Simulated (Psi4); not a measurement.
# AlSi2H5O (SMILES [SiH3][Al]1[O][SiH2]1) at BLYP/6-31G(d) (spherical functions)

What is the vertical singlet–triplet gap of AlSi2H5O at BLYP/6-31G* (spherical functions)? 

The calculation is run with Psi4 1.11.

### Step 1. The system as given

AlSi2H5O has 9 atoms, charge 0, and is taken as a singlet. SMILES: `[SiH3][Al]1[O][SiH2]1`. The coordinates come from a PBE0-D4/def2-TZVP relaxation.

Bond lengths: Si1–Al2 2.450 Å, Al2–O3 1.745 Å, Al2–Si4 2.280 Å, O3–Si4 1.688 Å, Si1–H5 1.488 Å, Si1–H6 1.489 Å, Si1–H7 1.487 Å, Si4–H8 1.490 Å, Si4–H9 1.490 Å. Some angles: Si1–Al2–O3 129.7°, Si1–Al2–Si4 177.0°, O3–Al2–Si4 47.3°, Al2–O3–Si4 83.2°, Al2–Si4–O3 49.5°, Al2–Si1–H5 109.6°, Al2–Si1–H6 109.4°, Al2–Si1–H7 111.5°, Al2–Si4–H8 126.2°, Al2–Si4–H9 126.3°.

### Step 2. Energy and forces at BLYP/6-31G(d) (spherical functions)

run.py reads:

```python
import psi4

psi4.set_memory(2200000000)
psi4.set_num_threads(1)
psi4.core.set_output_file('run.log', False)

molecule = psi4.geometry("""
0 1
Si    -0.652900     1.717100    -1.334700
Al    -0.124900    -0.148900     0.162800
O      1.392700    -0.965300     0.434300
Si     0.478600    -1.877700     1.520900
H     -1.763800     1.326700    -2.244900
H     -1.100100     2.886400    -0.529300
H      0.526500     2.112800    -2.150200
H      0.403300    -3.327600     1.187000
H      0.929000    -1.770000     2.936900
symmetry c1
""")

psi4.set_options({
    'basis': '6-31G*',
    'puream': True,
    'e_convergence': 1e-09,
    'd_convergence': 1e-08,
    'scf_type': 'pk',
    'dft_radial_points': 99,
    'dft_spherical_points': 590,
})

result, w = psi4.gradient("BLYP", return_wfn=True)
print('gradient / Eh bohr^-1')
print(result.np.round(6))
print(f'energy = {w.energy():.10f} Eh')
```

The run is started by

```console
$ python run.py
```

run.log:

```text
[...]
  Running in c1 symmetry.
[...]
  Nuclear repulsion =  235.013438799962699
[...]
  Multiplicity = 1
[...]
  Nalpha       = 27
  Nbeta        = 27
[...]
    Number of basis functions: 78
[...]
   @RKS iter   1:  -899.15913338493147   -1.07634e-01   1.17617e-02 ADIIS/DIIS
[...]
   @RKS iter  13:  -899.57405881069269   -1.45519e-11   7.24982e-09 DIIS
[...]
    Orbital Energies [Eh]
    ---------------------
    Doubly Occupied:
       1A    -65.483064     2A    -65.471533     3A    -55.455158
       4A    -18.771335     5A     -5.063278     6A     -5.059184
       7A     -3.944951     8A     -3.483541     9A     -3.481368
      10A     -3.480512    11A     -3.477375    12A     -3.477211
      13A     -3.477075    14A     -2.558846    15A     -2.553516
      16A     -2.552337    17A     -0.856412    18A     -0.490488
      19A     -0.449508    20A     -0.356812    21A     -0.324940
      22A     -0.323128    23A     -0.318329    24A     -0.317425
      25A     -0.268512    26A     -0.252083    27A     -0.179030
[...]
  @RKS Final Energy:  -899.57405881069269
   => Energetics <=
    Nuclear Repulsion Energy =            235.0134387999626995
    One-Electron Energy =               -1714.6449520759083498
    Two-Electron Energy =                 651.0104083222947793
    DFT Exchange-Correlation Energy =     -70.9529538570416918
    Empirical Dispersion Energy =           0.0000000000000000
    VV10 Nonlocal Energy =                  0.0000000000000000
    Total Energy =                       -899.5740588106926907
[...]
 Multipole Moments:
 ------------------------------------------------------------------------------------
     Multipole            Electronic (a.u.)      Nuclear  (a.u.)        Total (a.u.)
 ------------------------------------------------------------------------------------
 L = 1.  Multiply by 2.5417464519 to convert [e a0] to [Debye]
 Dipole X            :          0.7446809           -1.3003205           -0.5556396
 Dipole Y            :         -1.7555499            2.1133963            0.3578464
 Dipole Z            :          1.3184286           -1.4718916           -0.1534630
 Magnitude           :                                                    0.6784838
[...]
  -Total Gradient:
     Atom            X                  Y                   Z
    ------   -----------------  -----------------  -----------------
       1       -0.000689724654     0.000814263659    -0.000551499269
       2        0.015419380872    -0.010082924580     0.004364597851
       3       -0.024816773344    -0.004190826917     0.011182641321
       4        0.010116240378     0.012978320267    -0.014620908275
       5        0.002764750991     0.000453827145     0.002567531763
       6        0.001179315138    -0.003252411227    -0.001514034651
       7       -0.002672090757    -0.001673039506     0.002567606245
       8        0.000055337277     0.004639820599     0.000394958842
       9       -0.001381017671     0.000346665174    -0.004415182571
[...]
```

On the terminal:

```text
gradient / Eh bohr^-1
[[-6.9000e-04  8.1400e-04 -5.5100e-04]
 [ 1.5419e-02 -1.0083e-02  4.3650e-03]
 [-2.4817e-02 -4.1910e-03  1.1183e-02]
 [ 1.0116e-02  1.2978e-02 -1.4621e-02]
 [ 2.7650e-03  4.5400e-04  2.5680e-03]
 [ 1.1790e-03 -3.2520e-03 -1.5140e-03]
 [-2.6720e-03 -1.6730e-03  2.5680e-03]
 [ 5.5000e-05  4.6400e-03  3.9500e-04]
 [-1.3810e-03  3.4700e-04 -4.4150e-03]]
energy = -899.5740588107 Eh
```

It took 13 s on 1 thread of AMD EPYC 9B45 (Zen 5), shared host; peak memory 1.1 GiB.

### Step 3. The triplet at the same level

job.inp reads:

```
memory 2.2 GB

molecule {
  0 3
  Si    -0.652900     1.717100    -1.334700
  Al    -0.124900    -0.148900     0.162800
  O      1.392700    -0.965300     0.434300
  Si     0.478600    -1.877700     1.520900
  H     -1.763800     1.326700    -2.244900
  H     -1.100100     2.886400    -0.529300
  H      0.526500     2.112800    -2.150200
  H      0.403300    -3.327600     1.187000
  H      0.929000    -1.770000     2.936900
  symmetry c1
}

set {
  reference            uks
  puream               true
  e_convergence        1e-09
  d_convergence        1e-08
  scf_type             pk
  dft_radial_points    99
  dft_spherical_points 590
  maxiter              100
}

E, wfn = gradient('blyp/6-31G*', return_wfn=True)
oeprop(wfn, 'QUADRUPOLE', 'DIPOLE', 'MAYER_INDICES', title='BLYP')
print_variables()
```

The run is started by

```console
$ psi4 -i job.inp -o job.out -n 1
```

job.out:

```text
[...]
  Running in c1 symmetry.
[...]
  Nuclear repulsion =  235.013438799962699
[...]
  Multiplicity = 3
[...]
  Nalpha       = 28
  Nbeta        = 26
[...]
    Number of basis functions: 78
[...]
   @UKS iter   1:  -899.13261553850873   -8.11157e-02   1.07183e-02 ADIIS/DIIS
[...]
   @UKS iter  21:  -899.47727592000660   -1.81899e-12   3.12248e-09 DIIS
[...]
   @S^2 Observed:                2.002680237E+00
[...]
    Orbital Energies [Eh]
    ---------------------
    Alpha Occupied:
       1A    -65.497077     2A    -65.454723     3A    -55.464869
       4A    -18.824468     5A     -5.080442     6A     -5.043380
       7A     -3.954757     8A     -3.501279     9A     -3.499167
      10A     -3.496724    11A     -3.462259    12A     -3.461203
      13A     -3.461018    14A     -2.567300    15A     -2.565134
      16A     -2.562303    17A     -0.904530    18A     -0.481673
      19A     -0.480136    20A     -0.398401    21A     -0.359375
      22A     -0.349755    23A     -0.308943    24A     -0.307611
      25A     -0.280482    26A     -0.277682    27A     -0.223759
      28A     -0.095155
    Alpha Virtual:
[...]
  @UKS Final Energy:  -899.47727592000660
   => Energetics <=
    Nuclear Repulsion Energy =            235.0134387999626995
    One-Electron Energy =               -1714.0334410722252869
    Two-Electron Energy =                 650.4927198323717903
    DFT Exchange-Correlation Energy =     -70.9499934801156655
    Empirical Dispersion Energy =           0.0000000000000000
    VV10 Nonlocal Energy =                  0.0000000000000000
    Total Energy =                       -899.4772759200066048
[...]
  -Total Gradient:
     Atom            X                  Y                   Z
    ------   -----------------  -----------------  -----------------
       1       -0.007123245370    -0.007442698499     0.009306377264
       2        0.031929244218    -0.055019357161     0.038256356072
       3        0.005414459293     0.002127918428    -0.003350720179
       4       -0.024146249034     0.068083771917    -0.053031807151
       5        0.003242344606     0.001618321887     0.001965240364
       6        0.001472796898    -0.002766516827    -0.002779704119
       7       -0.003315073619    -0.006408594836     0.007179168359
       8       -0.002316343982     0.004501509561     0.006307540411
       9       -0.005180928377    -0.004662025142    -0.003875942012
[...]
 Multipole Moments:
 ------------------------------------------------------------------------------------
     Multipole            Electronic (a.u.)      Nuclear  (a.u.)        Total (a.u.)
 ------------------------------------------------------------------------------------
 L = 1.  Multiply by 2.5417464519 to convert [e a0] to [Debye]
 Dipole X            :          1.0728899           -1.3003205           -0.2274305
 Dipole Y            :         -2.2185775            2.1133963           -0.1051812
 Dipole Z            :          1.6188437           -1.4718916            0.1469521
 Magnitude           :                                                    0.2904869
 L = 2.  Multiply by 1.3450342976 to convert [e a0^2] to [Debye ang]
 Quadrupole XX       :       -144.4083319          106.5762543          -37.8320776
 Quadrupole XY       :        162.2687355         -160.6716156            1.5971198
[...]
```

Wall time 26 s (1 thread of AMD EPYC 9B45 (Zen 5), shared host); peak memory 1.1 GiB.

### Step 4. Results

At BLYP/6-31G* (spherical functions):

| quantity | value |
| --- | --- |
| singlet: total energy | -899.57406 Eh |
| singlet: dipole moment | 1.72 D |
| singlet: HOMO energy | -4.87 eV |
| singlet: LUMO energy | -2.15 eV |
| singlet: HOMO–LUMO gap | 2.72 eV |
| singlet: largest force on an atom | 1.416 eV/Å |
| triplet: total energy | -899.47728 Eh |
| triplet: dipole moment | 0.74 D |
| triplet: HOMO energy (highest over α and β) | -2.59 eV |
| triplet: ⟨S²⟩ | 2.003 |
| triplet: largest force on an atom | 4.608 eV/Å |
| vertical energy of the triplet above the singlet | 2.634 eV |

What this shows: At this shape the triplet lies 2.63 eV (254 kJ/mol) above the singlet. The largest force (singlet) is 1.42 eV/Å: the shape isn't a stationary point for this species at this level.
